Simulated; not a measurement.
# GaP (oS24): the structure under pressure

The task, for GaP (oS24): follow the structure under pressure.

Program: an electronic-structure code. Level of theory: DFT LDA, scalar-relativistic, plane waves, PAW. These are calculated values, not measurements.

**1. Starting point**

Symmetry: Cmcm, No. 63, orthorhombic system. Conventional cell: a = 4.621 Å, b = 4.927 Å, c = 13.335 Å, α = 90.00°, β = 90.00°, γ = 90.00°. Ga (site symmetry m) is surrounded by 6 P at 2.33 to 2.56 Å and 2 Ga at 2.61 to 2.64 Å. Ga (site symmetry m2m) has 6 P at 2.31 to 2.58 Å and 2 Ga at 2.61 Å as nearest neighbours. P (site symmetry m) is surrounded by 1 P at 2.17 Å and 6 Ga at 2.33 to 2.58 Å. Around P (site symmetry m2m) lie 6 Ga at 2.31 to 2.58 Å.

Coordinates:

```cif
data_structure
_symmetry_space_group_name_H-M 'Cmcm'
_symmetry_Int_Tables_number 63
_cell_length_a 4.6210
_cell_length_b 4.9270
_cell_length_c 13.3350
_cell_angle_alpha 90.000
_cell_angle_beta 90.000
_cell_angle_gamma 90.000
_cell_volume 303.61
loop_
_atom_site_label
_atom_site_type_symbol
_atom_site_symmetry_multiplicity
_atom_site_Wyckoff_symbol
_atom_site_fract_x
_atom_site_fract_y
_atom_site_fract_z
_atom_site_occupancy
Ga1 Ga 8 f 0.50000 0.60640 0.59090 1
Ga2 Ga 4 c 0.50000 0.08490 0.25000 1
P1 P 8 f 0.50000 0.88900 0.07030 1
P2 P 4 c 0.50000 0.60840 0.25000 1
```

**2. Cell and atoms relaxed at 24 GPa**

File input.yaml:

```yaml
crystal:
  lattice:
    - [2.3105, -2.4635, 0.0]
    - [2.3105, 2.4635, 0.0]
    - [0.0, 0.0, 13.335]
  atoms:
    - { symbol: Ga, position: [0.8936, 0.1064, 0.5909] }
    - { symbol: Ga, position: [0.1064, 0.8936, 0.4091] }
    - { symbol: Ga, position: [0.1064, 0.8936, 0.0909] }
    - { symbol: Ga, position: [0.8936, 0.1064, 0.9091] }
    - { symbol: Ga, position: [0.4151, 0.5849, 0.25] }
    - { symbol: Ga, position: [0.5849, 0.4151, 0.75] }
    - { symbol: P, position: [0.611, 0.389, 0.0703] }
    - { symbol: P, position: [0.389, 0.611, 0.9297] }
    - { symbol: P, position: [0.389, 0.611, 0.5703] }
    - { symbol: P, position: [0.611, 0.389, 0.4297] }
    - { symbol: P, position: [0.8916, 0.1084, 0.25] }
    - { symbol: P, position: [0.1084, 0.8916, 0.75] }
scf:
  occupations: { method: gaussian, width: 0.1 }
output:
  forces: true
  stress: true
  eigenvalues: true
  write_density: true
  write_potential: true
  elf: true
  volumetric_format: npy
hamiltonian:
  xc: lda
basis:
  ecutwfc: 500
kpoints:
  mp_grid: { grid: [12, 12, 4] }
relax:
  f_tol: 0.005
  max_steps: 60
  cell: { stress_tol: 0.05, p_target: 24 }
```

The run is started by

```
$ dft run input.yaml --threads 4 --pin off --max-ram 10240MiB --backend cpu --events-out ev --progress --plain --runs-dir out
```

The program printed:

```text
Warning: RAYON_NUM_THREADS=4 ignored (pool sized by the plan → 4); use --threads N
Engine: dft, aarch64-unknown-linux-gnu
Pseudopotentials: kind: paw
Pseudopotential: Ga, paw, valence charge 13, recommended cutoff 420 eV (normal), Ga.paw
Pseudopotential: P, paw, valence charge 5, recommended cutoff 420 eV (normal), P.paw
Functional definition: SPW92
  exchange = slater_x
  correlation = pw_c
Crystal: 12 atoms, lattice volume = 151.803 Å³
Basis set: ecut = 500 eV, 3817 PW (Γ)
Bands: 66, of which v1, the nominal top of the filled ones, is band 54 counted from 1 (53 counted from 0)
Symmetry: 8 space group operations
Space group: Cmcm (ITA 63), of the structure as read, at distance tolerance 5.3e-5 Å
k-points: 129 of 576
Non-local potential: Ga, projectors of the file, l = 0: 2, l = 1: 2, l = 2: 3, l = 3: 1
Non-local potential: P, projectors of the file, l = 0: 2, l = 1: 2, l = 2: 2
PAW form: soft (Blöchl's): semilocal exchange-correlation on the pseudo side does not see the compensation charge
PAW frozen core: Ga, regenerated for the run's functional, and the local potential with it (the file was generated under x = pbe(κ = 0.804, μ = 0.2195149727645171), c = pbe(β = 0.06672455060314922))
PAW frozen core: P, regenerated for the run's functional, and the local potential with it (the file was generated under x = pbe(κ = 0.804, μ = 0.2195149727645171), c = pbe(β = 0.06672455060314922))
PAW one-centre angular grid: Ga, 590 points (default); XC on 64 Gauss nodes
PAW one-centre angular grid: P, 110 points (default); XC on 64 Gauss nodes
Initial density: superposition of atomic densities (neutral atoms: chi_scale 0, normalization atom), corrected by the library's trained network
Initial wavefunctions: pseudopotential atomic-orbital guess
Functional: x = slater, c = lda
SCF iter   1: F=—  HF=-26594.953309 eV  |F-HF|=—  |Δ(HF+E_count)|=         —  Δρ=7.91e-3  dr2=5.33e-2  ethr=1.77e-3  ⟨swp⟩=7.4  Hψ=35066  notcnv=0  defer=60
preconditioner: auto → Kerker (q_TF=auto, 2.578 Å⁻¹)  [metal: Δε(μ)=0.008 eV  Ē_g=14.649 eV  σ=0.100 eV  W_gap=0.04  n_scr=40 (ndim 8)  ℏωp=31.3 eV  f_vac=0.000  D(μ)=3.28/eV (n_scr^D=20)]
SCF iter   2: F=—  HF=-26594.939367 eV  |F-HF|=—  |Δ(HF+E_count)|=   1.39e-2  Δρ=4.15e-3  dr2=2.20e-2  ethr=4.93e-5  ⟨swp⟩=2.0  Hψ=13456  notcnv=0  defer=85
SCF iter   3: F=—  HF=-26594.933543 eV  |F-HF|=—  |Δ(HF+E_count)|=   5.82e-3  Δρ=1.65e-3  dr2=1.97e-3  ethr=2.04e-5  ⟨swp⟩=2.0  Hψ=14461  notcnv=0  defer=85
SCF iter   4: F=—  HF=-26594.931530 eV  |F-HF|=—  |Δ(HF+E_count)|=   2.01e-3  Δρ=3.49e-4  dr2=1.33e-4  ethr=1.82e-6  ⟨swp⟩=2.2  Hψ=14356  notcnv=0  defer=85
SCF iter   5: F=—  HF=-26594.931482 eV  |F-HF|=—  |Δ(HF+E_count)|=   4.84e-5  Δρ=8.22e-5  dr2=7.92e-6  ethr=1.23e-7  ⟨swp⟩=2.0  Hψ=14601  notcnv=0  defer=85
SCF iter   6: F=—  HF=-26594.931482 eV  |F-HF|=—  |Δ(HF+E_count)|=   3.96e-7  Δρ=1.90e-5  dr2=4.07e-7  ethr=7.33e-9  ⟨swp⟩=2.0  Hψ=14761  notcnv=0  defer=85
SCF iter   7: F=—  HF=-26594.931482 eV  |F-HF|=—  |Δ(HF+E_count)|=   1.15e-7  Δρ=1.03e-5  dr2=1.77e-7  ethr=9.26e-11  ⟨swp⟩=13.3  Hψ=74725  notcnv=0
SCF iter   8: F=-26594.931482 eV  HF=-26594.931482 eV  |F-HF|=2.91e-8  |Δ(HF+E_count)|=   1.28e-7  Δρ=4.24e-6  dr2=3.50e-8  ethr=9.26e-11  ⟨swp⟩=8.4  Hψ=57384  notcnv=0
SCF 1 converged in 8 iterations: F = -26594.931482 eV  dr2 = 3.50e-8
relax step   1: F+E_penalty+E_count = -26594.93148216 eV  Δ(F+E_penalty+E_count) = +0.000e0 eV  max|allowed force component| = 3.450e-1 eV/Å  Δτ_max = 0.0000 Å  P = +34.386 GPa  Ω = 151.803 Å³  (8 SCF iters, dr2 threshold 1.00e-7 eV, accepted)
[... from here on, the SCF cycles and remarks between the steps are left out ...]
relax step   2: F+E_penalty+E_count = -26596.12467443 eV  Δ(F+E_penalty+E_count) = -1.193e0 eV  max|allowed force component| = 1.365e-1 eV/Å  Δτ_max = 0.0118 Å  P = +25.412 GPa  Ω = 158.211 Å³  energy of the carried Pulay correction = -6.903e-4 eV  (6 SCF iters, dr2 threshold 1.20e-6 eV, accepted)
relax step   3: F+E_penalty+E_count = -26596.30567505 eV  Δ(F+E_penalty+E_count) = -1.810e-1 eV  max|allowed force component| = 5.141e-2 eV/Å  Δτ_max = 0.0091 Å  P = +24.031 GPa  Ω = 159.350 Å³  energy of the carried Pulay correction = -8.100e-4 eV  (5 SCF iters, dr2 threshold 1.20e-6 eV, accepted)
relax step   4: F+E_penalty+E_count = -26596.35714159 eV  Δ(F+E_penalty+E_count) = -5.147e-2 eV  max|allowed force component| = 2.250e-2 eV/Å  Δτ_max = 0.0337 Å  P = +24.188 GPa  Ω = 159.639 Å³  energy of the carried Pulay correction = -8.403e-4 eV  (6 SCF iters, dr2 threshold 3.69e-7 eV, accepted)
relax step   5: F+E_penalty+E_count = -26596.35677555 eV  Δ(F+E_penalty+E_count) = +3.660e-4 eV  max|allowed force component| = 1.476e-2 eV/Å  Δτ_max = 0.0066 Å  P = +24.090 GPa  Ω = 159.633 Å³  energy of the carried Pulay correction = -8.397e-4 eV  (4 SCF iters, dr2 threshold 7.55e-7 eV, accepted)
relax step   6: F+E_penalty+E_count = -26596.36678846 eV  Δ(F+E_penalty+E_count) = -1.001e-2 eV  max|allowed force component| = 4.467e-3 eV/Å  Δτ_max = 0.0050 Å  P = +24.005 GPa  Ω = 159.698 Å³  energy of the carried Pulay correction = -8.465e-4 eV  (5 SCF iters, dr2 threshold 1.07e-7 eV, accepted)
relax step   7: F+E_penalty+E_count = -26596.36771951 eV  Δ(F+E_penalty+E_count) = -9.310e-4 eV  max|allowed force component| = 4.484e-3 eV/Å  Δτ_max = 0.0000 Å  P = +24.008 GPa  Ω = 159.698 Å³  stress off target by 1.80e-2 GPa  SCF on the basis re-selected at this cell (its energy is not comparable with the rows above)  (6 SCF iters)
basis re-selected at this cell: Δ(F+E_penalty+E_count) = -9.310e-4 eV, ΔP = +0.003 GPa vs the last step (what re-selecting the basis moved, of the pressure what is left beyond the Pulay correction that the steps carried, after the strain that the cell walked since its last selection, with what the two solves' SCF thresholds leave and, on support functions, any second-order correction that the steps lacked; it is no measure of the basis error at this ecutwfc). This SCF's stress stands 1.80e-2 GPa from its target on what of the cell is left free (relax.cell.stress_tol is 5.00e-2 GPa) and its largest allowed force component is 4.48e-3 eV/Å (relax.f_tol is 5.00e-3 eV/Å): within both
SCF converged after 6 iterations
Free energy (F): -26596.367720 eV
Harris-Foulkes:  -26596.367720 eV  (|F-HF|=3.64e-11)
Internal energy: -26596.351102 eV  (E = F + TS)
E sigma→0 (E₀):  -26596.359411 eV
Entropy (-TS):   -0.016618 eV (-1.385 meV/atom)
Fermi energy:    13.661462 eV
--- Per-component energies (eV) ---
  E_band       = 224.672496
  E_kinetic    = 1168.013898
  E_local      = -10835.324374  (includes V_loc(G=0)·N_el)
  E_nonlocal   = 2771.779212
  E_hartree    = 5194.995933
  E_xc         = -807.190622
  E_vxc        = -751.605485  (∫ρ·V_xc dr)
  E_paw        = -14709.309995  (= ΣΔE_a)
  E_vpaw       = -2518.182330  (= ΣTr[D̂ρ^β])
  E_aug_tail   = -0.000214  (compensation charges beyond the density's cutoff)
  E_ewald      = -9390.389928
  E_core_change = 11.074988  (= ΣΔE_core)
  E_smearing   = -0.016618  (= −TS)
  E_closure    = -0.000000  (closes the sum)
  Σ components = -26596.367720   (vs F -26596.367720, Δ=0.00e0)
--- Forces (eV/Å), atoms counted from 1 ---
  atom   1  Ga    -0.00000000    -0.00139484     0.00387915
  atom   2  Ga    -0.00000000     0.00139484    -0.00387915
  atom   3  Ga    -0.00000000     0.00139484     0.00387915
  atom   4  Ga     0.00000000    -0.00139484    -0.00387915
  atom   5  Ga     0.00000000     0.00296999    -0.00000000
  atom   6  Ga     0.00000000    -0.00296999     0.00000000
  atom   7  P     -0.00000000    -0.00162089    -0.00191968
  atom   8  P      0.00000000     0.00162089     0.00191968
  atom   9  P      0.00000000     0.00162089    -0.00191968
  atom  10  P     -0.00000000    -0.00162089     0.00191968
  atom  11  P      0.00000000    -0.00448428     0.00000000
  atom  12  P      0.00000000     0.00448428    -0.00000000
  max |Σ_I F_I| component: 1.73e-17 eV/Å
--- Stress (GPa, compression-positive) ---
       24.017977       0.000000      -0.000000
        0.000000      23.995252       0.000000
       -0.000000       0.000000      24.011700
  P = ⅓ Tr σ = 24.0083 GPa (240.083 kbar)
--- Band table (eV; the first three rows and the last of 129) ---
  k-point 0: bands = ["-2.6291", "-2.4019", "-2.2868", "-2.2574", "-2.1146", "-2.0112", "-2.0101", "-1.9891", "-1.9825", "-1.9654", "-1.9617", "-1.9434", "-1.9326", "-1.9264", "-1.9007", "-1.8964", "-1.8960", "-1.8909", "-1.8861", "-1.8771", "-1.8605", "-1.8530", "-1.8095", "-1.7957", "-1.7849", "-1.7831", "-1.7782", "-1.7674", "-1.7657", "-1.7429", "-1.7084", "-1.6968", "-1.3171", "0.4457", "1.1011", "3.9458", "5.2945", "8.9469", "9.2244", "9.3998", "9.4196", "9.6977", "9.8233", "9.8438", "10.0481", "10.1419", "10.2546", "10.4268", "10.9842", "11.1058", "11.2134", "12.5645", "12.7000", "12.8555", "13.3950", "13.4913", "15.3011", "15.7882", "16.2489", "16.4636", "16.9315", "17.0566", "17.2267", "17.2834", "17.6943", "18.9499"]
[... 3 lines left out ...]
--- Relaxed structure (6 steps of the walk, 6 accepted, 1 SCFs on fresh bases) ---
  F+E_penalty+E_count = -26596.36771951 eV   max|allowed force component| = 4.484e-3 eV/Å   (the final SCF, on the basis selected at the relaxed cell)
  cell:  # Å, volume = 159.6984 Å³
    - [2.354586470812352, -2.487922714069608, -5.2916836020724556e-18]
    - [2.354586470812352, 2.487922714069608, -5.2916836020724556e-18]
    - [-3.054083567783432e-17, 1.19205927869558e-52, 13.630730686776431]
  atoms:
    - { symbol: Ga, position: [0.9024042082977555, 0.09759579170224458, 0.5909759058679837] }
    - { symbol: Ga, position: [0.09759579170224458, 0.9024042082977555, 0.4090240941320162] }
    - { symbol: Ga, position: [0.09759579170224458, 0.9024042082977555, 0.09097590586798376] }
    - { symbol: Ga, position: [0.9024042082977555, 0.09759579170224458, 0.9090240941320162] }
    - { symbol: Ga, position: [0.41842307634123466, 0.5815769236587653, 0.24999999999999997] }
    - { symbol: Ga, position: [0.5815769236587653, 0.41842307634123466, 0.7499999999999999] }
    - { symbol: P, position: [0.6011472305085066, 0.3988527694914934, 0.0718301752330935] }
    - { symbol: P, position: [0.3988527694914934, 0.6011472305085066, 0.9281698247669062] }
    - { symbol: P, position: [0.3988527694914934, 0.6011472305085066, 0.5718301752330934] }
    - { symbol: P, position: [0.6011472305085066, 0.3988527694914934, 0.42816982476690646] }
    - { symbol: P, position: [0.897295950766229, 0.10270404923377102, 0.24999999999999997] }
    - { symbol: P, position: [0.10270404923377102, 0.897295950766229, 0.7499999999999999] }
```

Wall time 3.4 min (4 threads of Arm Neoverse V2, shared host); peak memory 1.5 GiB.

The steps of the relaxation:

| step | energy from step 1 (eV/cell) | largest force component (eV/Å) | pressure (GPa) | volume (Å³) |
| --- | --- | --- | --- | --- |
| 1 | 0.0000 | 0.3450 | 34.39 | 151.80 |
| 2 | -1.1932 | 0.1365 | 25.41 | 158.21 |
| 3 | -1.3742 | 0.0514 | 24.03 | 159.35 |
| 4 | -1.4257 | 0.0225 | 24.19 | 159.64 |
| 5 | -1.4253 | 0.0148 | 24.09 | 159.63 |
| 6 | -1.4353 | 0.0045 | 24.01 | 159.70 |
| 7 | -1.4362 | 0.0045 | 24.01 | 159.70 |

Step 1 is the start. Step 7 repeats the geometry before it on a plane-wave basis chosen anew for that cell, so its energy need not be comparable with the rows above.

Lengths and angles in the start's conventional setting:

«Before» is this run's own start.

|  | before | after | change |
| --- | --- | --- | --- |
| a (Å) | 4.621 | 4.709 | +1.9 % |
| b (Å) | 4.927 | 4.976 | +1.0 % |
| c (Å) | 13.335 | 13.631 | +2.2 % |
| volume (Å³/atom) | 12.65 | 13.31 | +5.2 % |
| shortest distance (Å) | 2.171 | 2.202 | +1.4 % |
| space group (0.01 Å) | Cmcm | Cmcm | same |

The run keeps the 8 symmetry operations of the start, so it could not have lowered the symmetry.

Axes a, b and c in the maps are those of this run's conventional cell (a, b, c = 4.709, 4.976, 13.631 Å).

Density in a lattice plane of the grid's cell (edges 4.98 and 13.63 Å, at 0.000 of the third edge), which holds Ga and P.

Values in e/Å³, 12 rows by 6 columns:
```
 4.34 14.47  0.38  0.63  0.36  0.44
 0.49  0.34  0.27  0.34  0.26  0.34
 0.59  0.34  8.86  8.35  0.51  0.32
 0.49  0.34  0.27  0.33  0.26  0.34
 4.31 14.33  0.38  0.63  0.36  0.44
 0.26  0.27  0.46  0.75  0.46  0.27
 4.31  0.44  0.36  0.63  0.38 14.33
 0.49  0.34  0.26  0.33  0.27  0.34
 0.59  0.32  0.51  8.35  8.86  0.34
 0.49  0.34  0.26  0.34  0.27  0.34
 4.34  0.44  0.36  0.63  0.38 14.47
 0.26  0.27  0.46  0.75  0.46  0.27
```
Columns run along the first of these edges and rows up along the second, over one cell in 6 and 12 even steps from the bottom left corner. Atoms in the plane (fractional): Ga at (0.10, 0.59), Ga at (0.90, 0.41), Ga at (0.90, 0.09), Ga at (0.10, 0.91), Ga at (0.58, 0.25), Ga at (0.42, 0.75), P at (0.40, 0.07), P at (0.60, 0.93), P at (0.60, 0.57), P at (0.40, 0.43), P at (0.10, 0.25), P at (0.90, 0.75).

ELF in the same plane.

Values, 12 rows by 6 columns:
```
0.10 0.06 0.43 0.45 0.12 0.64
0.56 0.33 0.33 0.39 0.33 0.52
0.35 0.43 0.07 0.06 0.68 0.10
0.56 0.32 0.33 0.39 0.33 0.52
0.10 0.05 0.43 0.45 0.12 0.64
0.35 0.36 0.63 0.84 0.63 0.36
0.10 0.64 0.12 0.45 0.43 0.05
0.56 0.52 0.33 0.39 0.33 0.32
0.35 0.10 0.68 0.06 0.07 0.43
0.56 0.52 0.33 0.39 0.33 0.33
0.10 0.64 0.12 0.45 0.43 0.06
0.35 0.36 0.63 0.84 0.63 0.36
```
Columns run along the first of these edges and rows up along the second, over one cell in 6 and 12 even steps from the bottom left corner. Atoms in the plane (fractional): Ga at (0.10, 0.59), Ga at (0.90, 0.41), Ga at (0.90, 0.09), Ga at (0.10, 0.91), Ga at (0.58, 0.25), Ga at (0.42, 0.75), P at (0.40, 0.07), P at (0.60, 0.93), P at (0.60, 0.57), P at (0.40, 0.43), P at (0.10, 0.25), P at (0.90, 0.75).

Both are smooth fields of the valence electrons: close to the nuclei they are not physical.

Maxima of ELF outside the ion cores: 0.89 on the P–Ga line, 0.8 Å from P; 0.85 in the shell around P, 0.8 Å from P; 0.84 on the P–P line, 0.8 Å from P.

(Part 1 of 3 ends here.)
